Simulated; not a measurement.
# BIr (Pm-3m): further runs

The runs below take BIr through density of states, electric field gradients, with PBE.

Program: an electronic-structure code. These are calculated values, not measurements. Logs are shortened: lines on timing, memory, paths and dates and some standing lists are left out, and cuts for length are marked.

## Step 1: The crystal as given

Symmetry: Pm-3m, No. 221, cubic system. The conventional cell has a = 2.736 Å, b = 2.736 Å, c = 2.736 Å, α = 90.00°, β = 90.00°, γ = 90.00°. B (site symmetry m-3m) has 8 Ir at 2.37 Å as nearest neighbours. Ir (site symmetry m-3m) is surrounded by 8 B at 2.37 Å.

The cell was built by a generator and needn't be a form met in nature.

## Step 2: Density of states, PBE

Input file input.yaml:

```yaml
crystal:
  lattice:
    - [2.73593, 0.0, 0.0]
    - [0.0, 2.73593, 0.0]
    - [0.0, 0.0, 2.73593]
  atoms:
    - { symbol: B, position: [0.5, 0.5, 0.5] }
    - { symbol: Ir, position: [0.0, 0.0, 0.0] }
kpoints:
  mp_grid: { grid: [10, 10, 10] }
scf:
  occupations: { method: fermi_dirac, width: 0.05 }
hamiltonian:
  xc: pbe
  pseudopotentials: { kind: all_electron, datasets: crystal }
output:
  forces: true
  stress: true
  eigenvalues: true
  dos: { projected: false, de: 0.1, e_range: [-14, 6] }
  elf: true
  volumetric_format: npy
```

Potentials or basis: all-electron PAW datasets made for the crystal.

Command:

```
$ dft run input.yaml --threads 1 --pin off --max-ram 3072MiB --backend cpu --events-out ev --progress --plain --runs-dir out
```

The program printed:

```text
Warning: RAYON_NUM_THREADS=1 ignored (pool sized by the plan → 1); use --threads N
hamiltonian.pseudopotentials.datasets: crystal makes datasets for this crystal and solves the spheres of its atoms anew in each pass: cutoff 280.0 eV, the density's 1120.0 eV; for an error of 0.50 meV an atom under PBE, 1.0 meV for the cell; an energy difference from a run of another recipe may be off by several times the error for the cell, under r2SCAN by more, where some 0.1 meV an atom stays at smaller errors; B in spheres of 1.000 Å, 3 of its electrons in bands; Ir in spheres of 1.365 Å, 17 of its electrons in bands
band count auto-derived: 15 (N_el = 20.0; filled up to band 10; 14 by the electrons, moments and atoms)
Engine: dft, x86_64-unknown-linux-gnu
Pseudopotentials: kind: all_electron
Pseudopotential: B, paw, valence charge 3, recommended cutoff 280 eV (normal), crystal/all_electron/pbe/scalar/gaussian/B, Koelling and Harmon's equation, gaussian nucleus
Pseudopotential: Ir, paw, valence charge 17, recommended cutoff 280 eV (normal), crystal/all_electron/pbe/scalar/gaussian/Ir, Koelling and Harmon's equation, gaussian nucleus
Functional definition: PBE
  parameter kappa = 0.804
  parameter beta = 0.06672455060314922
  exchange = pbe_x(kappa = kappa, mu = beta*pi^2/3)
  correlation = pbe_c(beta = beta)
Crystal: 2 atoms, lattice volume = 20.479 Å³
Basis set: ecut = 280 eV, 203 PW (Γ), exchange–correlation on 30×30×30 points (8 copies of the dense FFT grid, shifted against one another)
Bands: 15, of which v1, the nominal top of the filled ones, is band 10 counted from 1 (9 counted from 0)
Symmetry: 48 space group operations
Space group: Pm-3m (ITA 221), of the structure as read, at distance tolerance 2.7e-5 Å
k-points: 56 of 1000
Non-local potential: B, projectors of the file, l = 0: 1, l = 1: 1
Non-local potential: Ir, projectors of the file, l = 0: 2, l = 1: 2, l = 2: 2
PAW form: soft (Blöchl's): semilocal exchange-correlation on the pseudo side does not see the compensation charge
PAW one-centre angular grid: B, 110 points (default); XC on its mesh's 1977 points in the sphere
PAW one-centre angular grid: Ir, 590 points (default); XC on its mesh's 1815 points in the sphere
Initial density: superposition of atomic densities (neutral atoms: chi_scale 0, normalization atom)
Initial wavefunctions: pseudopotential atomic-orbital guess
Functional: x = pbe(κ = 0.804, μ = 0.2195149727645171), c = pbe(β = 0.06672455060314922)
iter 1 solved again at ethr=3.54e-2 eV; its pass at ethr=1.00e-1 eV (dr2=7.09e0 eV) is discarded
SCF iter   1: F=—  HF=-485703.191226 eV  |F-HF|=—  |Δ(HF+E_count)|=         —  Δρ=1.65e-1  dr2=7.64e0  ethr=3.54e-2  ⟨swp⟩=2.1  Hψ=4528  notcnv=0
preconditioner: auto → none  [metal: Δε(μ)=0.022 eV  Ē_g=11.601 eV  σ=0.050 eV  W_gap=0.11  n_scr=6 (ndim 8)  ℏωp=28.4 eV  f_vac=0.000  D(μ)=1.11/eV (n_scr^D=6)  sad-step TF]
SCF iter   2: F=—  HF=-485702.057167 eV  |F-HF|=—  |Δ(HF+E_count)|=    1.13e0  Δρ=6.27e-2  dr2=1.00e0  ethr=3.54e-2  ⟨swp⟩=2.0  Hψ=1680  notcnv=0
SCF iter   3: F=—  HF=-485701.810301 eV  |F-HF|=—  |Δ(HF+E_count)|=   2.47e-1  Δρ=2.72e-2  dr2=1.81e-1  ethr=5.01e-3  ⟨swp⟩=3.0  Hψ=2003  notcnv=0
SCF iter   4: F=—  HF=-485701.860308 eV  |F-HF|=—  |Δ(HF+E_count)|=   5.00e-2  Δρ=9.48e-3  dr2=2.29e-2  ethr=9.06e-4  ⟨swp⟩=2.0  Hψ=1681  notcnv=0
iter 5 solved again at ethr=3.46e-6 eV; its pass at ethr=1.15e-4 eV (dr2=6.92e-4 eV) is discarded
SCF iter   5: F=—  HF=-485701.866439 eV  |F-HF|=—  |Δ(HF+E_count)|=   6.13e-3  Δρ=1.89e-3  dr2=6.96e-4  ethr=3.46e-6  ⟨swp⟩=2.0  Hψ=4333  notcnv=0
SCF iter   6: F=—  HF=-485701.866457 eV  |F-HF|=—  |Δ(HF+E_count)|=   1.75e-5  Δρ=4.08e-4  dr2=5.29e-5  ethr=3.46e-6  ⟨swp⟩=2.0  Hψ=1401  notcnv=0
SCF iter   7: F=—  HF=-485701.866392 eV  |F-HF|=—  |Δ(HF+E_count)|=   6.44e-5  Δρ=1.06e-4  dr2=3.13e-6  ethr=2.64e-7  ⟨swp⟩=2.4  Hψ=1430  notcnv=0
SCF iter   8: F=-485701.866392 eV  HF=-485701.866392 eV  |F-HF|=1.31e-8  |Δ(HF+E_count)|=   5.37e-7  Δρ=1.10e-5  dr2=2.28e-8  ethr=1.57e-8  ⟨swp⟩=2.7  Hψ=1449  notcnv=0
SCF 1 converged in 8 iterations: F = -485701.866392 eV  dr2 = 2.28e-8
  Residual-converged pass: ⟨swp⟩=3.2  Hψ=1788  notcnv=0  max |occ|·‖R‖ = 5.1e-6 eV (tolerance 5.3e-6 eV)  dr2=2.32e-8  dr2_onsite=1.48e-8  max |Δocc| = 1.7e-9
SCF converged after 8 iterations
Free energy (F): -485701.866392 eV
Harris-Foulkes:  -485701.866392 eV  (|F-HF|=1.31e-8)
Internal energy: -485701.862978 eV  (E = F + TS)
E sigma→0 (E₀):  -485701.864685 eV
Entropy (-TS):   -0.003414 eV (-1.707 meV/atom)
Past the cutoff: the bands carry plane waves up to 1.75 times it, of which those up to 1.5 times it add -0.000329 eV an atom, each by itself; the spheres take 0.000210 eV an atom off the energy for waves past 1.75 times it
By the cutoff:   a pressure is off by up to 0.008 GPa (1.2 times the spheres' own share and the shells' term, over an atom's volume, and 0.004 GPa: a bound that held against runs at twice the plane waves)
Past the cutoffs: a stress includes 0.0006 GPa for waves and charges beyond them, in addition to the slope of what the spheres take
In the spheres:  the bands' charges fall short by 5.4e-7 e at most (sound up to 1e-3)
Fermi energy:    26.709353 eV
--- Per-component energies (eV) ---
  E_band       = -19.508944
  E_kinetic    = 278.185041
  E_local      = -984.142489  (includes V_loc(G=0)·N_el)
  E_nonlocal   = 153.859938
  E_hartree    = 554.953973
  E_xc         = -113.130023
  E_vxc        = -146.135885  (∫ρ·V_xc dr)
  E_paw        = -487945.257151  (= ΣΔE_a)
  E_vpaw       = -5225.141418  (= ΣTr[D̂ρ^β])
  E_ewald      = -2440.297402
  E_smearing   = -0.003414  (= −TS)
  E_closure    = 4793.965135  (closes the sum)
  Σ components = -485701.866392   (vs F -485701.866392, Δ=0.00e0)
  The terms above E_closure are by the made datasets' own strengths, without shells solved beside the bands.
--- Forces (eV/Å), atoms counted from 1 ---
  atom   1  B      0.00000000    -0.00000000    -0.00000000
  atom   2  Ir    -0.00000000    -0.00000000    -0.00000000
  max |Σ_I F_I| component: 9.20e-31 eV/Å
--- Stress (GPa, compression-positive) ---
        0.060391      -0.000000       0.000000
        0.000000       0.060391       0.000000
        0.000000       0.000000       0.060391
  P = ⅓ Tr σ = 0.0604 GPa (0.604 kbar)
--- Band table (eV; the first three rows and the last of 56) ---
  k-point 0: bands = ["-66.5765", "-23.3035", "-23.3035", "-23.3035", "12.4542", "19.8644", "19.8644", "25.5478", "25.5478", "25.5478", "28.2410", "28.2410", "28.2410"]
  k-point 1: bands = ["-66.5746", "-23.3434", "-23.3001", "-23.3001", "12.6871", "19.9333", "19.9677", "24.8931", "24.8931", "25.5763", "27.7596", "29.0128", "29.0128"]
  k-point 2: bands = ["-66.5695", "-23.4468", "-23.2910", "-23.2910", "13.3532", "20.0828", "20.1203", "23.8187", "23.8187", "25.6516", "26.9306", "30.4464", "30.4464"]
  k-point 55: bands = ["-66.5161", "-23.6150", "-23.6150", "-23.6150", "18.0382", "18.0382", "18.0382", "23.6583", "27.5988", "27.5988", "31.9447", "31.9447", "31.9447"]
```

Run time: 15 s. Hardware: 1 thread of Intel Xeon at 2.50GHz (Skylake/Cascade Lake), shared host; peak memory 0.46 GiB.

What came out:

- Free energy: -485701.8664 eV
- Pressure: 0.1 GPa
- Band gap on the k mesh: none (metal or under the smearing width)

Levels at points of the mesh, in eV from the Fermi level:
```tsv
k point	band 8	band 9	band 10	band 11	band 12	band 13
(0.00, 0.00, 0.00)	-1.16	-1.16	-1.16	1.53	1.53	1.53
(0.00, 0.00, -0.50)	-4.59	-4.59	-0.85	1.11	7.14	7.14
(0.00, -0.50, -0.50)	-4.51	-3.09	-3.09	0.74	3.64	3.93
(-0.50, -0.50, -0.50)	-3.05	0.89	0.89	5.24	5.24	5.24
```

States per cell in windows of 1 eV (zero at the Fermi level; states under -8 eV left out):
| from (eV) | total |
| --- | --- |
| -8.0 | 1.25 |
| -7.0 | 1.36 |
| -6.0 | 1.01 |
| -5.0 | 1.57 |
| -4.0 | 1.42 |
| -3.0 | 1.64 |
| -2.0 | 1.04 |
| -1.0 | 0.34 |
| 0.0 | 0.82 |
| 1.0 | 1.20 |
| 2.0 | 0.63 |
| 3.0 | 0.92 |
| 4.0 | 0.69 |
| 5.0 | 1.22 |

Caveat: the program warned that the printed levels may be off, so bands, gaps and densities of states are rough; the density of states is complete only up to the lowest level of the last band computed. The run has no spin-orbit coupling, so splittings on Ir are missing.

## Step 3: Electric field gradients, PBE

Edit input.yaml of step 2 so:

```diff
@@ -19,3 +19,3 @@
   eigenvalues: true
-  dos: { projected: false, de: 0.1, e_range: [-14, 6] }
+  efg: {}
   elf: true
```

Potentials or basis: all-electron PAW datasets made for the crystal.

Command:

```
$ dft run input.yaml --threads 1 --pin off --max-ram 3072MiB --backend cpu --events-out ev --progress --plain --runs-dir out
```

The program printed:

```text
Warning: RAYON_NUM_THREADS=1 ignored (pool sized by the plan → 1); use --threads N
hamiltonian.pseudopotentials.datasets: crystal makes datasets for this crystal and solves the spheres of its atoms anew in each pass: cutoff 280.0 eV, the density's 1120.0 eV; for an error of 0.50 meV an atom under PBE, 1.0 meV for the cell; an energy difference from a run of another recipe may be off by several times the error for the cell, under r2SCAN by more, where some 0.1 meV an atom stays at smaller errors; B in spheres of 1.000 Å, 3 of its electrons in bands; Ir in spheres of 1.365 Å, 17 of its electrons in bands
band count auto-derived: 15 (N_el = 20.0; filled up to band 10; 14 by the electrons, moments and atoms)
Ir: output.efg is read without spin–orbit coupling, which moves field gradients at and beside such atoms by some per cent and up to a factor of two; PAW files take it under magnetization.noncollinear and magnetization.spin_orbit
Engine: dft, x86_64-unknown-linux-gnu
Pseudopotentials: kind: all_electron
Pseudopotential: B, paw, valence charge 3, recommended cutoff 280 eV (normal), crystal/all_electron/pbe/scalar/gaussian/B, Koelling and Harmon's equation, gaussian nucleus
Pseudopotential: Ir, paw, valence charge 17, recommended cutoff 280 eV (normal), crystal/all_electron/pbe/scalar/gaussian/Ir, Koelling and Harmon's equation, gaussian nucleus
Functional definition: PBE
  parameter kappa = 0.804
  parameter beta = 0.06672455060314922
  exchange = pbe_x(kappa = kappa, mu = beta*pi^2/3)
  correlation = pbe_c(beta = beta)
Crystal: 2 atoms, lattice volume = 20.479 Å³
Basis set: ecut = 280 eV, 203 PW (Γ), exchange–correlation on 30×30×30 points (8 copies of the dense FFT grid, shifted against one another)
Bands: 15, of which v1, the nominal top of the filled ones, is band 10 counted from 1 (9 counted from 0)
Symmetry: 48 space group operations
Space group: Pm-3m (ITA 221), of the structure as read, at distance tolerance 2.7e-5 Å
k-points: 56 of 1000
Non-local potential: B, projectors of the file, l = 0: 1, l = 1: 1
Non-local potential: Ir, projectors of the file, l = 0: 2, l = 1: 2, l = 2: 2
PAW form: soft (Blöchl's): semilocal exchange-correlation on the pseudo side does not see the compensation charge
PAW one-centre angular grid: B, 110 points (default); XC on its mesh's 1977 points in the sphere
PAW one-centre angular grid: Ir, 590 points (default); XC on its mesh's 1815 points in the sphere
Initial density: superposition of atomic densities (neutral atoms: chi_scale 0, normalization atom)
Initial wavefunctions: pseudopotential atomic-orbital guess
Functional: x = pbe(κ = 0.804, μ = 0.2195149727645171), c = pbe(β = 0.06672455060314922)
iter 1 solved again at ethr=3.54e-2 eV; its pass at ethr=1.00e-1 eV (dr2=7.09e0 eV) is discarded
SCF iter   1: F=—  HF=-485703.191226 eV  |F-HF|=—  |Δ(HF+E_count)|=         —  Δρ=1.65e-1  dr2=7.64e0  ethr=3.54e-2  ⟨swp⟩=2.1  Hψ=4528  notcnv=0
preconditioner: auto → none  [metal: Δε(μ)=0.022 eV  Ē_g=11.601 eV  σ=0.050 eV  W_gap=0.11  n_scr=6 (ndim 8)  ℏωp=28.4 eV  f_vac=0.000  D(μ)=1.11/eV (n_scr^D=6)  sad-step TF]
SCF iter   2: F=—  HF=-485702.057167 eV  |F-HF|=—  |Δ(HF+E_count)|=    1.13e0  Δρ=6.27e-2  dr2=1.00e0  ethr=3.54e-2  ⟨swp⟩=2.0  Hψ=1680  notcnv=0
SCF iter   3: F=—  HF=-485701.810301 eV  |F-HF|=—  |Δ(HF+E_count)|=   2.47e-1  Δρ=2.72e-2  dr2=1.81e-1  ethr=5.01e-3  ⟨swp⟩=3.0  Hψ=2003  notcnv=0
SCF iter   4: F=—  HF=-485701.860308 eV  |F-HF|=—  |Δ(HF+E_count)|=   5.00e-2  Δρ=9.48e-3  dr2=2.29e-2  ethr=9.06e-4  ⟨swp⟩=2.0  Hψ=1681  notcnv=0
iter 5 solved again at ethr=3.46e-6 eV; its pass at ethr=1.15e-4 eV (dr2=6.92e-4 eV) is discarded
SCF iter   5: F=—  HF=-485701.866439 eV  |F-HF|=—  |Δ(HF+E_count)|=   6.13e-3  Δρ=1.89e-3  dr2=6.96e-4  ethr=3.46e-6  ⟨swp⟩=2.0  Hψ=4333  notcnv=0
SCF iter   6: F=—  HF=-485701.866457 eV  |F-HF|=—  |Δ(HF+E_count)|=   1.75e-5  Δρ=4.08e-4  dr2=5.29e-5  ethr=3.46e-6  ⟨swp⟩=2.0  Hψ=1401  notcnv=0
SCF iter   7: F=—  HF=-485701.866392 eV  |F-HF|=—  |Δ(HF+E_count)|=   6.44e-5  Δρ=1.06e-4  dr2=3.13e-6  ethr=2.64e-7  ⟨swp⟩=2.4  Hψ=1430  notcnv=0
SCF iter   8: F=-485701.866392 eV  HF=-485701.866392 eV  |F-HF|=1.31e-8  |Δ(HF+E_count)|=   5.37e-7  Δρ=1.10e-5  dr2=2.28e-8  ethr=1.57e-8  ⟨swp⟩=2.7  Hψ=1449  notcnv=0
SCF 1 converged in 8 iterations: F = -485701.866392 eV  dr2 = 2.28e-8
  Residual-converged pass: ⟨swp⟩=3.2  Hψ=1788  notcnv=0  max |occ|·‖R‖ = 5.1e-6 eV (tolerance 5.3e-6 eV)  dr2=2.32e-8  dr2_onsite=1.48e-8  max |Δocc| = 1.7e-9
SCF converged after 8 iterations
Free energy (F): -485701.866392 eV
Harris-Foulkes:  -485701.866392 eV  (|F-HF|=1.31e-8)
Internal energy: -485701.862978 eV  (E = F + TS)
E sigma→0 (E₀):  -485701.864685 eV
Entropy (-TS):   -0.003414 eV (-1.707 meV/atom)
Past the cutoff: the bands carry plane waves up to 1.75 times it, of which those up to 1.5 times it add -0.000329 eV an atom, each by itself; the spheres take 0.000210 eV an atom off the energy for waves past 1.75 times it
By the cutoff:   a pressure is off by up to 0.008 GPa (1.2 times the spheres' own share and the shells' term, over an atom's volume, and 0.004 GPa: a bound that held against runs at twice the plane waves)
Past the cutoffs: a stress includes 0.0006 GPa for waves and charges beyond them, in addition to the slope of what the spheres take
In the spheres:  the bands' charges fall short by 5.4e-7 e at most (sound up to 1e-3)
Fermi energy:    26.709353 eV
--- Per-component energies (eV) ---
  E_band       = -19.508944
  E_kinetic    = 278.185041
  E_local      = -984.142489  (includes V_loc(G=0)·N_el)
  E_nonlocal   = 153.859938
  E_hartree    = 554.953973
  E_xc         = -113.130023
  E_vxc        = -146.135885  (∫ρ·V_xc dr)
  E_paw        = -487945.257151  (= ΣΔE_a)
  E_vpaw       = -5225.141418  (= ΣTr[D̂ρ^β])
  E_ewald      = -2440.297402
  E_smearing   = -0.003414  (= −TS)
  E_closure    = 4793.965135  (closes the sum)
  Σ components = -485701.866392   (vs F -485701.866392, Δ=0.00e0)
  The terms above E_closure are by the made datasets' own strengths, without shells solved beside the bands.
--- Forces (eV/Å), atoms counted from 1 ---
  atom   1  B      0.00000000    -0.00000000    -0.00000000
  atom   2  Ir    -0.00000000    -0.00000000    -0.00000000
  max |Σ_I F_I| component: 9.20e-31 eV/Å
--- Stress (GPa, compression-positive) ---
        0.060391      -0.000000       0.000000
        0.000000       0.060391       0.000000
        0.000000       0.000000       0.060391
  P = ⅓ Tr σ = 0.0604 GPa (0.604 kbar)
--- PAW observables at the nuclei: V_zz in 10²¹ V/m², potentials from the cell's mean, atoms counted from 1 ---
  atom   1  B  V_zz =    -0.000000   η = 0.0000   by run symmetry: forbidden
            electrostatic potential = -339.728297 V   contact ρ = 486.772011 e/Å³
  atom   2  Ir V_zz =    -0.000000   η = 0.0000   by run symmetry: forbidden
            electrostatic potential = -15792.544450 V   contact ρ = 11159869.239188 e/Å³
--- Band table (eV; the first three rows and the last of 56) ---
  k-point 0: bands = ["-66.5765", "-23.3035", "-23.3035", "-23.3035", "12.4542", "19.8644", "19.8644", "25.5478", "25.5478", "25.5478", "28.2410", "28.2410", "28.2410"]
  k-point 1: bands = ["-66.5746", "-23.3434", "-23.3001", "-23.3001", "12.6871", "19.9333", "19.9677", "24.8931", "24.8931", "25.5763", "27.7596", "29.0128", "29.0128"]
  k-point 2: bands = ["-66.5695", "-23.4468", "-23.2910", "-23.2910", "13.3532", "20.0828", "20.1203", "23.8187", "23.8187", "25.6516", "26.9306", "30.4464", "30.4464"]
  k-point 55: bands = ["-66.5161", "-23.6150", "-23.6150", "-23.6150", "18.0382", "18.0382", "18.0382", "23.6583", "27.5988", "27.5988", "31.9447", "31.9447", "31.9447"]
```

Wall time 16 s (1 thread of Intel Xeon at 2.50GHz (Skylake/Cascade Lake), shared host); peak memory 0.46 GiB.

What came out:

```yaml
Free_energy: -485701.8664 eV
Pressure: 0.1 GPa
Band_gap_on_the_k_mesh: none (metal or under the smearing width)
```

The run has no spin-orbit coupling, so splittings on Ir are missing.
